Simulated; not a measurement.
# SnO: the cost of one run

Program: an electronic-structure code. Level of theory: DFT PBE+D3(BJ), scalar-relativistic, plane waves, PAW. These are calculated values, not measurements.

1 further run of the same task is left out (set aside as unsound or not needed). Runs told in other sessions of the task aren't counted.

**1. The system as given**

The structure is monoclinic, space group P2/m (No. 10). Conventional cell: a = 3.940 Å, b = 3.376 Å, c = 22.827 Å, α = 90.00°, β = 90.00°, γ = 90.00°. Sn (site symmetry m) has 3 O at 2.14 to 2.17 Å in its first shell of neighbours. O (site symmetry m) is surrounded by 3 Sn at 2.14 to 2.17 Å.

Coordinates:

```
CELL_PARAMETERS angstrom
3.93973 0.00000 0.00000
0.00000 3.37629 0.00000
0.00000 0.00000 22.82681
ATOMIC_POSITIONS crystal
Sn 0.12895 0.25000 0.31382
Sn 0.62895 0.75000 0.19714
O 0.43105 0.75000 0.28463
O 0.93105 0.25000 0.22632
Sn 0.62895 0.75000 0.59916
Sn 0.12895 0.25000 0.48248
O 0.32684 0.25000 0.56997
O 0.82684 0.75000 0.51166
```

This is the geometry of the first run shown, built on a cell relaxed beforehand with the same method.

**2. Plan of the line**

Atoms count from 1 in the order of the input.

The upper layer of a bilayer is slid over the lower one; relaxed at each slide: nothing; the origin of the map has Sn6 above Sn1; the distance between the facing planes is held at 3.85 Å.

First coordinate, slide of the upper layer along the first cell vector, from Sn6 above Sn1: 6 values from 0.000 to 0.833, periodic. Second coordinate, slide of the upper layer along the second cell vector, from Sn6 above Sn1: 6 values from 0.000 to 0.833, periodic.

Nothing else is relaxed. Points are written as (first, second).

The two vectors of the plane (Å): (3.940, 0.000, 0.000); (0.000, 3.376, 0.000).

**3. Grid point (0/6, 0/6) of the map's two axes**

The cell repeats along c, and a dipole correction in the vacuum removes the field between the copies.

Input file input.yaml:

```yaml
crystal:
  lattice:
    - [3.9397262509, 0.0, 0.0]
    - [0.0, 3.3762899798, 0.0]
    - [0.0, 0.0, 22.826810908]
  atoms:
    - { symbol: Sn, position: [0.1289479336, 0.25, 0.3138154288] }
    - { symbol: Sn, position: [0.6289479336, 0.75, 0.1971366048] }
    - { symbol: O, position: [0.4310520664, 0.75, 0.2846288196] }
    - { symbol: O, position: [-0.0689479336, 0.25, 0.226323214] }
    - { symbol: Sn, position: [0.6289479336, 0.75, 0.5991555703] }
    - { symbol: Sn, position: [0.1289479336, 0.25, 0.4824767462] }
    - { symbol: O, position: [0.3268438008, 0.25, 0.5699689611] }
    - { symbol: O, position: [0.8268438008, 0.75, 0.5116633555] }
basis:
  ecutwfc: 420
kpoints:
  mp_grid: { grid: [7, 8, 1] }
hamiltonian:
  xc: pbe
  pseudopotentials: { kind: paw, paw: { folder: soft_1 } }
  dispersion: d3bj
scf:
  occupations: { method: gaussian, width: 0.05 }
output:
  forces: true
  eigenvalues: true
efield:
  axis: 3
  dipole_correction: true
  ramp_width: 0.04
```

Run with:

```sh
dft run input.yaml --threads 2 --pin off --max-ram 6144MiB --backend cpu --events-out ev --progress --plain --runs-dir out
```

Q: Estimate wall time and peak memory on 2 threads of Arm Neoverse V2, shared host.

About 16 s, with a peak of 0.58 GiB.
